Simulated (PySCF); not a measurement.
# C2H5AlBN (SMILES B[C]1=C[NH][AlH]1) at 5 levels

Wanted: a comparison of 5 runs (HF/6-31G, HF/def2-SVP, B3LYP/6-31G*, BLYP/pcseg-1, PBE0/def2-SVP) of C2H5AlBN. 

Program for the calculation: PySCF 2.14.0.

**1. The system as given**

C2H5AlBN: 10 atoms, total charge 0, spin state singlet. As SMILES, `B[C]1=C[NH][AlH]1`. The shape is that of a PBE0-D4/def2-TZVP optimisation.

Bond lengths: B1–C2 1.492 Å, C2–C3 1.391 Å, C3–N4 1.360 Å, C2–Al5 1.916 Å, N4–Al5 1.853 Å, B1–H6 1.207 Å, B1–H7 1.201 Å, C3–H8 1.094 Å, N4–H9 1.004 Å, Al5–H10 1.581 Å. Some angles: B1–C2–C3 124.0°, B1–C2–Al5 153.2°, C3–C2–Al5 82.9°, C2–C3–N4 115.0°, C3–N4–Al5 86.1°, C2–Al5–N4 76.0°, C2–B1–H6 119.4°, C2–B1–H7 122.5°, C2–C3–H8 124.7°, N4–C3–H8 120.3°.

**2. Energy and forces at HF/6-31G (run 1)**

job.py reads:

```python
import pyscf.grad
from pyscf import gto, scf

system = gto.M(
    atom='''
B   -1.253000   0.576700  -1.418700
C   -0.143800   0.242800  -0.478800
C   -0.315000  -0.471300   0.702300
N    0.820900  -0.673500   1.422800
Al   1.688500   0.264900   0.080500
H   -2.375700   0.217000  -1.161700
H   -1.076200   1.195400  -2.432600
H   -1.273000  -0.859200   1.061700
H    0.792000  -1.179400   2.289700
H    3.218400   0.635500  -0.062200
''',
    spin=0,
    basis='6-31g',
    verbose=4,
    max_memory=1860,
)

myscf = scf.RHF(system)
myscf.conv_tol = 1e-10
myscf.kernel()
if not myscf.converged:
    myscf = myscf.newton().run(myscf.mo_coeff, myscf.mo_occ)

etot = myscf.e_tot
print('Final energy', etot)
grad = myscf.Gradients().kernel()
dip = myscf.dip_moment()
pop, q = myscf.mulliken_pop()
```

Launch:

```
$ OMP_NUM_THREADS=1 python job.py
```

Output:

```text
PySCF version 2.14.0

[... 70 lines left out ...]
converged SCF energy = -399.56296062008
Final energy -399.56296062008045
[... 11 lines left out ...]
Dipole moment(X, Y, Z, Debye):  1.93164, -1.14358,  2.61077
[... 70 lines left out ...]
charge of    9H =     -0.20456
```

Run time: 13 s. Hardware: 1 thread of Intel Xeon at 2.50GHz (Skylake/Cascade Lake), shared host; peak memory 0.13 GiB.

**3. Energy and forces at HF/def2-SVP (run 2)**

input.py reads:

```python
# B[C]1=C[NH][AlH]1
import pyscf.grad
from pyscf import gto

molecule = gto.M(
    atom=[
    ('B', (-1.253000, 0.576700, -1.418700)),
    ('C', (-0.143800, 0.242800, -0.478800)),
    ('C', (-0.315000, -0.471300, 0.702300)),
    ('N', (0.820900, -0.673500, 1.422800)),
    ('Al', (1.688500, 0.264900, 0.080500)),
    ('H', (-2.375700, 0.217000, -1.161700)),
    ('H', (-1.076200, 1.195400, -2.432600)),
    ('H', (-1.273000, -0.859200, 1.061700)),
    ('H', (0.792000, -1.179400, 2.289700)),
    ('H', (3.218400, 0.635500, -0.062200)),
],
    charge=0,
    max_memory=1860,
    verbose=4,
    basis='def2-svp',
)

mf = molecule.RHF()
mf.conv_tol = 1e-10
mf.kernel()
if not mf.converged:
    mf = mf.newton().run(mf.mo_coeff, mf.mo_occ)

e_final = mf.e_tot
print('E = %.10f Eh' % e_final)
grad = mf.Gradients().kernel()
dip = mf.dip_moment()
pop, q = mf.mulliken_pop()
```

Launch:

```
$ OMP_NUM_THREADS=1 python input.py
```

Output:

```text
PySCF version 2.14.0

[... 70 lines left out ...]
converged SCF energy = -399.472811446634
[... 12 lines left out ...]
Dipole moment(X, Y, Z, Debye):  2.04779, -1.28180,  2.88784
[... 110 lines left out ...]
charge of    9H =     -0.23671
```

Wall time 23 s (1 thread of Intel Xeon at 2.50GHz (Skylake/Cascade Lake), shared host); peak memory 0.21 GiB.

**4. Energy and gradient at B3LYP/6-31G(d) (spherical functions) (run 3)**

Changes to input.py since step 3:

```diff
@@ -1,4 +1,2 @@
-# B[C]1=C[NH][AlH]1
-import pyscf.grad
-from pyscf import gto
+from pyscf import gto, dft
 
@@ -18,9 +16,12 @@
     charge=0,
+    basis='6-31g*',
+    spin=0,
+    verbose=4,
     max_memory=1860,
-    verbose=4,
-    basis='def2-svp',
 )
 
-mf = molecule.RHF()
+mf = dft.RKS(molecule)
+mf.xc = 'b3lyp'
 mf.conv_tol = 1e-10
+mf.grids.level = 5
 mf.kernel()
@@ -29,6 +30,5 @@
 
-e_final = mf.e_tot
-print('E = %.10f Eh' % e_final)
-grad = mf.Gradients().kernel()
-dip = mf.dip_moment()
-pop, q = mf.mulliken_pop()
+etot = mf.e_tot
+print('Final energy', etot)
+grad = mf.nuc_grad_method().kernel()
+mf.analyze()
```

Launch:

```
$ OMP_NUM_THREADS=1 python input.py
```

Output:

```text
PySCF version 2.14.0

[... 106 lines left out ...]
MO #4   energy= -10.1245958800931  occ= 2
[... 15 lines left out ...]
MO #20  energy= -0.251767864351319 occ= 2
[... 15 lines left out ...]
MO #36  energy= 0.316003814445897  occ= 0
[... 15 lines left out ...]
MO #52  energy= 0.799792614610146  occ= 0
[... 15 lines left out ...]
MO #68  energy= 1.66171641412867   occ= 0
[... 15 lines left out ...]
MO #84  energy= 2.96255106996088   occ= 0
[... 97 lines left out ...]
Dipole moment(X, Y, Z, Debye):  2.24782, -1.33819,  3.05071
```

Wall time 62 s (1 thread of Intel Xeon at 2.50GHz (Skylake/Cascade Lake), shared host); peak memory 0.86 GiB.

Run 4 isn't shown in full; the table further down has it.

**5. Energy and gradient at PBE0/def2-SVP (run 5)**

input.py reads:

```python
# B[C]1=C[NH][AlH]1
from pyscf import gto, dft

mol = gto.M(
    atom='''
B     -1.253000     0.576700    -1.418700
C     -0.143800     0.242800    -0.478800
C     -0.315000    -0.471300     0.702300
N      0.820900    -0.673500     1.422800
Al     1.688500     0.264900     0.080500
H     -2.375700     0.217000    -1.161700
H     -1.076200     1.195400    -2.432600
H     -1.273000    -0.859200     1.061700
H      0.792000    -1.179400     2.289700
H      3.218400     0.635500    -0.062200
''',
    basis='def2-svp',
    max_memory=1860,
    verbose=4,
)

myscf = dft.RKS(mol, xc='pbe0')
myscf.grids.level = 5
myscf.conv_tol = 1e-10
myscf.kernel()
if not myscf.converged:
    myscf = myscf.newton().run(myscf.mo_coeff, myscf.mo_occ)

e_final = myscf.e_tot
print('Final energy', e_final)
grad = myscf.nuc_grad_method().kernel()
myscf.analyze()
```

Launch:

```
$ OMP_NUM_THREADS=1 python input.py
```

Output:

```text
PySCF version 2.14.0

[... 105 lines left out ...]
MO #4   energy= -10.1815523207356  occ= 2
[... 18 lines left out ...]
MO #23  energy= -0.0173403694172629 occ= 0
[... 18 lines left out ...]
MO #42  energy= 0.437820345978647  occ= 0
[... 18 lines left out ...]
MO #61  energy= 0.985455012193145  occ= 0
[... 18 lines left out ...]
MO #80  energy= 1.87240597423324   occ= 0
[... 18 lines left out ...]
MO #99  energy= 3.44181536649921   occ= 0
[... 112 lines left out ...]
Dipole moment(X, Y, Z, Debye):  2.38934, -1.35533,  3.12653
```

Run time: 65 s. Hardware: 1 thread of Intel Xeon at 2.50GHz (Skylake/Cascade Lake), shared host; peak memory 1 GiB.

**6. All runs side by side**

| run | level | integration grid | energy (Eh) | dipole moment (D) | HOMO energy (eV) | LUMO energy (eV) | wall time |
| --- | --- | --- | --- | --- | --- | --- | --- |
| 1 | HF/6-31G | – | -399.562961 | 3.44 | -8.28 | 1.45 | 13 s |
| 2 | HF/def2-SVP | – | -399.472811 | 3.77 | -8.38 | 1.63 | 23 s |
| 3 | B3LYP/6-31G* (spherical functions) | 5 | -401.220399 | 4.02 | -5.81 | -1.62 | 62 s |
| 4 | BLYP/pcseg-1 | 5 | -401.117786 | 4.19 | -5.17 | -2.37 | 78 s |
| 5 | PBE0/def2-SVP | 5 | -400.713506 | 4.16 | -6.25 | -1.55 | 65 s |

**7. What came out**

| quantity | value |
| --- | --- |
| run 5: total energy | -400.71351 Eh |
| run 5: dipole moment | 4.16 D |
| run 5: HOMO energy | -6.25 eV |
| run 5: LUMO energy | -1.55 eV |
| run 5: HOMO–LUMO gap | 4.71 eV |
| run 5: largest force on an atom | 0.336 eV/Å |

**Reading.** The dipole moment (its size) runs from 3.44 D (HF/6-31G) to 4.19 D (BLYP/pcseg-1). The two ends differ in method and basis. The HOMO–LUMO gap runs from 2.81 eV (BLYP/pcseg-1) to 10.01 eV (HF/def2-SVP). Totals of different functionals can't be ranked against each other. All runs together took 4 min, the longest 78 s.
